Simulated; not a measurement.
# V2MoS4: from a guess to a relaxed structure, part 2 of 2

Aim: relax a trial structure of V2MoS4 and see where it ends.

DFT PBE, scalar-relativistic, plane waves, PAW.

### 4 Final relaxation

The end of the coarse run is made exact in the group found at a tolerance of 0.06 Å and reduced to its primitive cell.

input.yaml reads:

```yaml
crystal:
  lattice:
    - [5.1857914657, 0.0, 0.0]
    - [-2.5928957329, 4.491027148, 0.0]
    - [0.0, 0.0, 9.0775608467]
  atoms:
    - { symbol: V, position: [0.0, 0.0, 0.2541982116], spin: 2.2 }
    - { symbol: V, position: [0.0, 0.0, 0.7458017884], spin: 2.2 }
    - { symbol: Mo, position: [0.0, 0.0, 0.0], spin: -0.51 }
    - { symbol: S, position: [0.5, 0.0, 0.0] }
    - { symbol: S, position: [0.0, 0.5, 0.0] }
    - { symbol: S, position: [0.5, 0.5, 0.0] }
    - { symbol: S, position: [0.0, 0.0, 0.5] }
basis:
  ecutwfc: 420
kpoints:
  mp_grid: { grid: [12, 12, 4] }
hamiltonian:
  xc: pbe
scf:
  occupations: { method: gaussian, width: 0.1 }
output:
  forces: true
  stress: true
  eigenvalues: true
  populations: true
magnetization:
  spin_polarized: true
relax:
  adjacent_minimum: "off"
  f_tol: 0.01
  max_steps: 80
  cell: { stress_tol: 0.05 }
```

Run with:

```
$ dft run input.yaml --threads 1 --pin off --max-ram 2560MiB --backend cpu --events-out ev --progress --plain --runs-dir out
```

The program printed:

```text
Warning: RAYON_NUM_THREADS=1 ignored (pool sized by the plan → 1); use --threads N
Engine: dft, x86_64-unknown-linux-gnu
Pseudopotentials: kind: paw
Pseudopotential: V, paw, valence charge 13, recommended cutoff 420 eV (normal), V.paw
Pseudopotential: Mo, paw, valence charge 14, recommended cutoff 420 eV (normal), Mo.paw
Pseudopotential: S, paw, valence charge 6, recommended cutoff 420 eV (normal), S.paw
Functional definition: PBE
  parameter kappa = 0.804
  parameter beta = 0.06672455060314922
  exchange = pbe_x(kappa = kappa, mu = beta*pi^2/3)
  correlation = pbe_c(beta = beta)
Crystal: 7 atoms, lattice volume = 211.412 Å³
Basis set: ecut = 420 eV, 4153 PW (Γ), exchange–correlation on 72×72×128 points (8 copies of the dense FFT grid, shifted against one another)
Bands: 42, of which v1, the nominal top of the filled ones, is band 32 counted from 1 (31 counted from 0)
Symmetry: 24 space group operations
Space group: P6/mmm (ITA 191), of the structure as read, at distance tolerance 6.0e-5 Å
Magnetic group: BNS 191.233 (UNI 1463), of the structure as read, at distance tolerance 6.0e-5 Å
k-points: 57 of 576
Non-local potential: V, projectors of the file, l = 0: 3, l = 1: 2, l = 2: 3, l = 3: 1
Non-local potential: Mo, projectors of the file, l = 0: 3, l = 1: 2, l = 2: 2, l = 3: 1
Non-local potential: S, projectors of the file, l = 0: 2, l = 1: 2, l = 2: 2
PAW form: soft (Blöchl's): semilocal exchange-correlation on the pseudo side does not see the compensation charge
PAW one-centre angular grid: V, 590 points (default); XC on 64 Gauss nodes
PAW one-centre angular grid: Mo, 590 points (default); XC on 64 Gauss nodes
PAW one-centre angular grid: S, 110 points (default); XC on 64 Gauss nodes
Initial density: superposition of atomic densities (chi_scale 0.1, normalization cell, long waves kept (reshape's long-wave potential 0.35 eV rms))
Starting moments: Σ|m| = 4.91 μB on 3 of 7 sites
Initial wavefunctions: pseudopotential atomic-orbital guess
Functional: x = pbe(κ = 0.804, μ = 0.2195149727645171), c = pbe(β = 0.06672455060314922)
SCF iter   1: F=—  HF=-14382.352634 eV  |F-HF|=—  |Δ(HF+E_count)|=         —  Δρ=4.46e-2 (↑4.46e-2 ↓3.25e-2)  dr2=2.40e1  dr2_m=4.69e-1  M=4.922 μB ∫|m|=5.920 μB  β_m=0.30  ethr=3.10e-3  ⟨swp⟩=5.9  Hψ=18369  notcnv=0
Mixer restart at iter 1: flushing history
preconditioner: auto → none  [metal: Δε(μ)=0.010 eV  Ē_g=6.222 eV  σ=0.100 eV  W_gap=0.06  n_scr=36 (ndim 8)  ℏωp=16.2 eV  f_vac=0.201  D(μ)=13.68/eV (n_scr^D=134)  sad-step TF]
SCF iter   2: F=—  HF=-14382.966604 eV  |F-HF|=—  |Δ(HF+E_count)|=   6.14e-1  Δρ=2.41e-2 (↑2.41e-2 ↓2.03e-2)  dr2=9.78e0  dr2_m=1.58e-1  M=4.948 μB ∫|m|=5.987 μB  β_m=0.48  ethr=3.10e-3  ⟨swp⟩=3.0  Hψ=9914  notcnv=0  defer=214
SCF iter   3: F=—  HF=-14383.448336 eV  |F-HF|=—  |Δ(HF+E_count)|=   4.82e-1  Δρ=2.14e-2 (↑2.14e-2 ↓1.30e-2)  dr2=9.98e0  dr2_m=1.17e-1  M=4.000 μB ∫|m|=5.921 μB  β_m=0.37  ethr=3.10e-3  ⟨swp⟩=3.9  Hψ=11332  notcnv=0  defer=337
SCF iter   4: F=—  HF=-14382.518152 eV  |F-HF|=—  |Δ(HF+E_count)|=   9.30e-1  Δρ=6.28e-3 (↑6.28e-3 ↓5.03e-3)  dr2=1.02e-1  dr2_m=2.68e-2  M=4.687 μB ∫|m|=6.177 μB  β_m=0.43  ethr=3.10e-3  ⟨swp⟩=3.1  Hψ=8163  notcnv=0  defer=225
SCF iter   5: F=—  HF=-14382.628813 eV  |F-HF|=—  |Δ(HF+E_count)|=         —  Δρ=3.91e-3 (↑3.23e-3 ↓3.91e-3)  dr2=4.12e-2  dr2_m=1.73e-2  M=4.541 μB ∫|m|=6.454 μB  β_m=0.43  ethr=1.59e-4  ⟨swp⟩=2.4  Hψ=8839  notcnv=0  defer=299
SCF iter   6: F=—  HF=-14382.696013 eV  |F-HF|=—  |Δ(HF+E_count)|=   6.72e-2  Δρ=2.34e-3 (↑2.34e-3 ↓1.96e-3)  dr2=1.03e-2  dr2_m=6.90e-3  M=4.508 μB ∫|m|=6.489 μB  β_m=0.56  ethr=6.43e-5  ⟨swp⟩=2.0  Hψ=7536  notcnv=0  defer=299
SCF iter   7: F=—  HF=-14382.708469 eV  |F-HF|=—  |Δ(HF+E_count)|=   1.25e-2  Δρ=1.75e-3 (↑1.75e-3 ↓1.68e-3)  dr2=2.80e-2  dr2_m=3.17e-3  M=4.497 μB ∫|m|=6.583 μB  β_m=0.44  ethr=1.62e-5  ⟨swp⟩=2.0  Hψ=9141  notcnv=0  defer=297
SCF iter   8: F=—  HF=-14382.714253 eV  |F-HF|=—  |Δ(HF+E_count)|=   5.78e-3  Δρ=4.12e-4 (↑3.98e-4 ↓4.12e-4)  dr2=4.70e-4  dr2_m=2.72e-4  M=4.494 μB ∫|m|=6.609 μB  β_m=0.64  ethr=1.62e-5  ⟨swp⟩=2.4  Hψ=8351  notcnv=0  defer=290
SCF iter   9: F=—  HF=-14382.714398 eV  |F-HF|=—  |Δ(HF+E_count)|=   1.46e-4  Δρ=1.47e-4 (↑1.47e-4 ↓1.25e-4)  dr2=8.63e-5  dr2_m=2.75e-5  M=4.491 μB ∫|m|=6.634 μB  β_m=0.68  ethr=7.34e-7  ⟨swp⟩=2.0  Hψ=7769  notcnv=0  defer=291
SCF iter  10: F=—  HF=-14382.714557 eV  |F-HF|=—  |Δ(HF+E_count)|=   1.59e-4  Δρ=5.81e-5 (↑5.81e-5 ↓4.64e-5)  dr2=4.66e-5  dr2_m=2.90e-6  M=4.487 μB ∫|m|=6.641 μB  β_m=0.81  ethr=1.35e-7  ⟨swp⟩=2.0  Hψ=6781  notcnv=0  defer=291
SCF iter  11: F=—  HF=-14382.714560 eV  |F-HF|=—  |Δ(HF+E_count)|=   3.14e-6  Δρ=3.79e-5 (↑3.79e-5 ↓2.59e-5)  dr2=7.47e-6  dr2_m=1.05e-6  M=4.484 μB ∫|m|=6.642 μB  β_m=0.80  ethr=7.27e-8  ⟨swp⟩=2.1  Hψ=6166  notcnv=0  defer=291
SCF iter  12: F=—  HF=-14382.714561 eV  |F-HF|=—  |Δ(HF+E_count)|=   5.52e-7  Δρ=3.32e-5 (↑3.32e-5 ↓2.02e-5)  dr2=1.02e-5  dr2_m=2.08e-7  M=4.484 μB ∫|m|=6.643 μB  β_m=0.80  ethr=1.17e-8  ⟨swp⟩=2.8  Hψ=10390  notcnv=0  defer=291
SCF iter  13: F=—  HF=-14382.714562 eV  |F-HF|=—  |Δ(HF+E_count)|=   1.04e-6  Δρ=1.06e-5 (↑1.06e-5 ↓7.63e-6)  dr2=5.29e-7  dr2_m=8.96e-8  M=4.483 μB ∫|m|=6.643 μB  β_m=0.84  ethr=1.17e-8  ⟨swp⟩=2.0  Hψ=6482  notcnv=0  defer=291
SCF iter  14: F=—  HF=-14382.714562 eV  |F-HF|=—  |Δ(HF+E_count)|=   1.11e-7  Δρ=2.56e-6 (↑2.56e-6 ↓1.73e-6)  dr2=3.11e-8  dr2_m=2.30e-9  M=4.483 μB ∫|m|=6.643 μB  β_m=0.73  ethr=8.26e-10  ⟨swp⟩=2.0  Hψ=6703  notcnv=0  defer=291
SCF iter  15: F=-14382.714562 eV  HF=-14382.714562 eV  |F-HF|=5.69e-8  |Δ(HF+E_count)|=   3.43e-9  Δρ=3.97e-6 (↑3.97e-6 ↓8.70e-7)  dr2=6.27e-8  dr2_m=7.67e-9  M=4.483 μB ∫|m|=6.643 μB  ethr=4.86e-11  ⟨swp⟩=6.1  Hψ=18020  notcnv=0
the search or the solves at the SCF's close seem to have found levels that the self-consistency loop had missed (the run counts 1). By its estimate they hold under 1e-12 electrons; where the run keeps them, the occupations were computed again with them
SCF 1 converged in 15 iterations: F = -14382.714562 eV  dr2 = 6.27e-8
relax step   1: F+E_penalty+E_count = -14382.71456194 eV  Δ(F+E_penalty+E_count) = +0.000e0 eV  max|allowed force component| = 8.245e-2 eV/Å  Δτ_max = 0.0000 Å  P = +0.268 GPa  Ω = 211.412 Å³  (15 SCF iters, dr2 threshold 1.00e-7 eV, accepted)
[... 17 lines left out ...]
relax step   2: F+E_penalty+E_count = -14382.71581991 eV  Δ(F+E_penalty+E_count) = -1.258e-3 eV  max|allowed force component| = 3.932e-2 eV/Å  Δτ_max = 0.0031 Å  P = +0.051 GPa  Ω = 212.413 Å³  energy of the carried Pulay correction = -9.631e-5 eV  (10 SCF iters, dr2 threshold 4.25e-7 eV, accepted)
[... 14 lines left out ...]
relax step   3: F+E_penalty+E_count = -14382.71602426 eV  Δ(F+E_penalty+E_count) = -2.043e-4 eV  max|allowed force component| = 1.523e-2 eV/Å  Δτ_max = 0.0025 Å  P = -0.011 GPa  Ω = 212.665 Å³  energy of the carried Pulay correction = -1.205e-4 eV  (10 SCF iters, dr2 threshold 9.66e-8 eV, accepted)
[... 16 lines left out ...]
relax step   4: F+E_penalty+E_count = -14382.71604698 eV  Δ(F+E_penalty+E_count) = -2.272e-5 eV  max|allowed force component| = 1.713e-2 eV/Å  Δτ_max = 0.0024 Å  P = +0.014 GPa  Ω = 212.561 Å³  energy of the carried Pulay correction = -1.105e-4 eV  (11 SCF iters, dr2 threshold 1.45e-8 eV, accepted)
[... 13 lines left out ...]
relax step   5: F+E_penalty+E_count = -14382.71608619 eV  Δ(F+E_penalty+E_count) = -3.921e-5 eV  max|allowed force component| = 9.904e-4 eV/Å  Δτ_max = 0.0005 Å  P = -0.004 GPa  Ω = 212.595 Å³  energy of the carried Pulay correction = -1.138e-4 eV  (9 SCF iters, dr2 threshold 1.83e-8 eV, accepted)
[... 14 lines left out ...]
relax step   6: F+E_penalty+E_count = -14382.71620002 eV  Δ(F+E_penalty+E_count) = -1.138e-4 eV  max|allowed force component| = 8.796e-4 eV/Å  Δτ_max = 0.0000 Å  P = -0.004 GPa  Ω = 212.595 Å³  stress off target by 7.37e-3 GPa  SCF on the basis re-selected at this cell (its energy is not comparable with the rows above)  (9 SCF iters)
basis re-selected at this cell: Δ(F+E_penalty+E_count) = -1.138e-4 eV, ΔP = +0.000 GPa vs the last step (what re-selecting the basis moved, of the pressure what is left beyond the Pulay correction that the steps carried, after the strain that the cell walked since its last selection, with what the two solves' SCF thresholds leave and, on support functions, any second-order correction that the steps lacked; it is no measure of the basis error at this ecutwfc). This SCF's stress stands 7.37e-3 GPa from its target on what of the cell is left free (relax.cell.stress_tol is 5.00e-2 GPa) and its largest allowed force component is 8.80e-4 eV/Å (relax.f_tol is 1.00e-2 eV/Å): within both
SCF converged after 9 iterations
Magnetization: 4.4797 μB (34.2398 up, 29.7602 down)
Absolute magnetization: 6.7165 μB (∫|ρ↑−ρ↓|, with the PAW one-centre terms)
Spin contamination: 0.6061 ħ² per cell (⟨S²⟩ above its minimum at these occupations)
Per-site moments (μB) at R_I (Å): [(2.0021859405972533, 0.9199282089635382), (2.002185940597253, 0.9199282089635379), (-0.5314184095104455, 0.9576975186730269), (-0.04840786342116619, 1.0710210830500386), (-0.04840786342116614, 1.0710210830500386), (-0.04840786342116631, 1.0710210830500386), (-0.14017877564438574, 0.9199282089635379)]
Free energy (F): -14382.716200 eV
Harris-Foulkes:  -14382.716200 eV  (|F-HF|=3.46e-11)
Internal energy: -14382.661718 eV  (E = F + TS)
E sigma→0 (E₀):  -14382.688959 eV
Entropy (-TS):   -0.054482 eV (-7.783 meV/atom)
Fermi energy:    4.462557 eV
--- Per-component energies (eV) ---
  E_band       = -943.648682
  E_kinetic    = 1535.860356
  E_local      = -8075.393802  (includes V_loc(G=0)·N_el)
  E_nonlocal   = 185.132508
  E_hartree    = 3441.200074
  E_xc         = -823.793129
  E_vxc        = -897.195727  (∫ρ·V_xc dr)
  E_paw        = -7837.946388  (= ΣΔE_a)
  E_vpaw       = -574.453257  (= ΣTr[D̂ρ^β])
  E_aug_tail   = 0.000599  (compensation charges beyond the density's cutoff)
  E_ewald      = -2807.721935
  E_smearing   = -0.054482  (= −TS)
  E_closure    = -0.000000  (closes the sum)
  Σ components = -14382.716200   (vs F -14382.716200, Δ=0.00e0)
--- Forces (eV/Å), atoms counted from 1 ---
  atom   1  V      0.00000000    -0.00000000    -0.00087961
  atom   2  V     -0.00000000     0.00000000     0.00087961
  atom   3  Mo     0.00000000    -0.00000000     0.00000000
  atom   4  S      0.00000000     0.00000000     0.00000000
  atom   5  S      0.00000000    -0.00000000     0.00000000
  atom   6  S      0.00000000     0.00000000     0.00000000
  atom   7  S      0.00000000     0.00000000     0.00000000
  max |Σ_I F_I| component: 2.31e-18 eV/Å
--- Stress (GPa, compression-positive) ---
       -0.007371      -0.000000       0.000000
       -0.000000      -0.007371       0.000000
        0.000000       0.000000       0.003092
  P = ⅓ Tr σ = -0.0039 GPa (-0.039 kbar)
--- Band table (eV; the first three rows and the last of 114) ---
  k-point 0 ↑: bands = ["-60.3492", "-60.3458", "-56.1525", "-34.4198", "-34.3008", "-34.2441", "-34.2441", "-34.2420", "-34.2420", "-30.5099", "-30.5099", "-29.8133", "-11.3016", "-7.5908", "-7.4533", "-7.4533", "-3.1471", "-1.2756", "-1.2756", "-0.6084", "0.4414", "2.1575", "2.1592", "2.1592", "2.1816", "2.1816", "2.8461", "2.8461", "3.6463", "4.0900", "4.0900", "4.5059", "4.6061", "4.6061", "4.8137", "4.8137", "5.1383", "5.2358", "5.2358", "5.6422", "5.6422", "5.7083"]
[... 3 lines left out ...]
--- Relaxed structure (5 steps of the walk, 5 accepted, 1 SCFs on fresh bases) ---
  F+E_penalty+E_count = -14382.71620002 eV   max|allowed force component| = 8.796e-4 eV/Å   (the final SCF, on the basis selected at the relaxed cell)
  cell:  # Å, volume = 212.5954 Å³
    - [5.192829493575945, 2.890668119844042e-11, -2.259527614258259e-30]
    - [-2.5964147468130068, 4.4971222589433975, -3.515232986803866e-19]
    - [0.0, -7.105221205858037e-19, 9.103639891571225]
  atoms:
    - { symbol: V, position: [-1.5533618387894884e-20, -3.1067236775490207e-20, 0.25502886559786203] }
    - { symbol: V, position: [1.5533618387894866e-20, 3.106723677549019e-20, 0.7449711344021378] }
    - { symbol: Mo, position: [3.126524586254974e-36, 7.81738715592208e-37, 6.825006287766944e-21] }
    - { symbol: S, position: [0.49999999999999994, 1.0783157898027e-39, 6.825006287766944e-21] }
    - { symbol: S, position: [-5.551115123125783e-17, 0.5, 6.825006287766946e-21] }
    - { symbol: S, position: [0.5, 0.5, 6.825006287766946e-21] }
    - { symbol: S, position: [0.0, 0.0, 0.5] }
--- Löwdin populations: 7 sites ---
  site symbol       q [e]    m [muB]
     0      V     12.2109     2.8101
     1      V     12.2109     2.8101
     2     Mo     14.0606    -0.7233
     3      S      6.1635    -0.0666
     4      S      6.1635    -0.0666
     5      S      6.1635    -0.0666
     6      S      6.6164    -0.2811
  spilling = 0.006417 (of n_electrons = 64.000000)
```

Wall time 11 min (1 thread of Intel Xeon at 2.70GHz, shared host); peak memory 1 GiB.

Relaxation path:

```
step  energy from step 1 (eV/cell)  largest force component (eV/Å)  pressure (GPa)  volume (Å³)
   1                        0.0000                          0.0824            0.27       211.41
   2                       -0.0013                          0.0393            0.05       212.41
   3                       -0.0015                          0.0152           -0.01       212.67
   4                       -0.0015                          0.0171            0.01       212.56
   5                       -0.0015                          0.0010            0.00       212.60
   6                       -0.0016                          0.0009            0.00       212.60
```

Step 1 is the start. Step 6 repeats the geometry before it on a plane-wave basis chosen anew for that cell, so its energy need not be comparable with the rows above.

|  | before | after | change |
| --- | --- | --- | --- |
| a (Å) | 5.186 | 5.193 | +0.1 % |
| b (Å) | 5.186 | 5.193 | +0.1 % |
| c (Å) | 9.078 | 9.104 | +0.3 % |
| volume (Å³/atom) | 30.20 | 30.37 | +0.6 % |
| shortest distance (Å) | 2.231 | 2.230 | -0.1 % |
| space group (0.01 Å) | P6/mmm | P6/mmm | same |

The run keeps the 24 symmetry operations of the start, so it could not have lowered the symmetry.

By site:

```csv
atom,moment in the atom's sphere (μB),Löwdin electrons
V1,2.00,12.21
V2,2.00,12.21
Mo3,-0.53,14.06
S4,-0.05,6.16
S5,-0.05,6.16
S6,-0.05,6.16
S7,-0.14,6.62
```

The Löwdin counts miss 0.41 of the 64 electrons, which the atomic orbitals do not span, so they are no charges.

### 5 Variant: xc_grid 1

input.yaml reads:

```yaml
crystal:
  lattice:
    - [5.1928294936, 0.0, 0.0]
    - [-2.5964147468, 4.4971222589, 0.0]
    - [0.0, 0.0, 9.1036398916]
  atoms:
    - { symbol: V, position: [0.0, 0.0, 0.2550288656], spin: 2.2 }
    - { symbol: V, position: [0.0, 0.0, 0.7449711344], spin: 2.2 }
    - { symbol: Mo, position: [0.0, 0.0, 0.0], spin: -0.51 }
    - { symbol: S, position: [0.5, 0.0, 0.0] }
    - { symbol: S, position: [0.0, 0.5, 0.0] }
    - { symbol: S, position: [0.5, 0.5, 0.0] }
    - { symbol: S, position: [0.0, 0.0, 0.5] }
basis:
  ecutwfc: 420
  xc_grid: 1
kpoints:
  mp_grid: { grid: [12, 12, 4] }
hamiltonian:
  xc: pbe
scf:
  occupations: { method: gaussian, width: 0.1 }
output:
  forces: true
  eigenvalues: true
  stress: true
magnetization:
  spin_polarized: true
```

Run with:

```
$ dft run input.yaml --threads 1 --pin off --max-ram 2560MiB --backend cpu --events-out ev --progress --plain --runs-dir out
```

The program printed (excerpt; [...] marks lines left out):

```text
Warning: RAYON_NUM_THREADS=1 ignored (pool sized by the plan → 1); use --threads N
[...]
[... 5 set-up lines as earlier in the session ...]
[...]
Crystal: 7 atoms, lattice volume = 212.595 Å³
Basis set: ecut = 420 eV, 4153 PW (Γ)
Bands: 42, of which v1, the nominal top of the filled ones, is band 32 counted from 1 (31 counted from 0)
[... 2 set-up lines as earlier in the session ...]
Magnetic group: BNS 191.233 (UNI 1463), of the structure as read, at distance tolerance 6.0e-5 Å
k-points: 57 of 576
[...]
Starting moments: Σ|m| = 4.91 μB on 3 of 7 sites
[...]
Magnetization: 4.4797 μB (34.2398 up, 29.7602 down)
Absolute magnetization: 6.7165 μB (∫|ρ↑−ρ↓|, with the PAW one-centre terms)
Spin contamination: 0.6061 ħ² per cell (⟨S²⟩ above its minimum at these occupations)
[...]
Free energy (F): -14382.716371 eV
[...]
E sigma→0 (E₀):  -14382.689132 eV
Entropy (-TS):   -0.054479 eV (-7.783 meV/atom)
Fermi energy:    4.462566 eV
[...]
--- Forces (eV/Å), atoms counted from 1 ---
  atom   1  V     -0.00000000     0.00000000    -0.00175171
  atom   2  V     -0.00000000     0.00000000     0.00175171
  atom   3  Mo     0.00000000    -0.00000000     0.00000000
  atom   4  S      0.00000000     0.00000000     0.00000000
  atom   5  S      0.00000000     0.00000000     0.00000000
  atom   6  S     -0.00000000    -0.00000000     0.00000000
  atom   7  S     -0.00000000    -0.00000000     0.00000000
[...]
--- Stress (GPa, compression-positive) ---
       -0.007580       0.000000       0.000000
       -0.000000      -0.007580       0.000000
        0.000000       0.000000       0.003472
  P = ⅓ Tr σ = -0.0039 GPa (-0.039 kbar)
--- Band table (eV; the first three rows and the last of 114) ---
[...]
```

It took 6.3 min on 1 thread of Intel Xeon at 2.70GHz, shared host; peak memory 1.8 GiB.

```csv
run,ending,energy change,pressure (GPa),gap (eV),abs. moment (μB),force (eV/Å),cycles,time
step 4,converged,0,0.0,0.00,6.72,0.00,-,11 min
variant,converged,0.0 meV/atom,0.0,0.00,6.72,0.00,15,6.3 min
```

Changing the numerical grids hardly moves the energy: 0.0 meV/atom.

### 6 What came out

What follows sums up all 2 parts. Changes of volume or cell count from the first structure of part 1.

```
                              quantity                                                                       value
symmetry at the end (tolerance 0.05 Å)                                                space group P6/mmm (No. 191)
                     conventional cell  a = 5.193 Å, b = 5.193 Å, c = 9.104 Å, α = 90.00°, β = 90.00°, γ = 120.00°
                                volume                                                               30.37 Å³/atom
              energy over the elements                                                               +0.91 eV/atom
                       gap on the mesh                                                                none (metal)
                          total moment                                                                4.48 μB/cell
```

The space group P6/mmm (No. 191) is kept, and the volume per atom grows by 25.6 % from the first guess. With a positive formation energy it can't be a ground state. No finished test with a distortion of lower symmetry is shown, so the end may be a saddle point. Other magnetic orders were not searched.
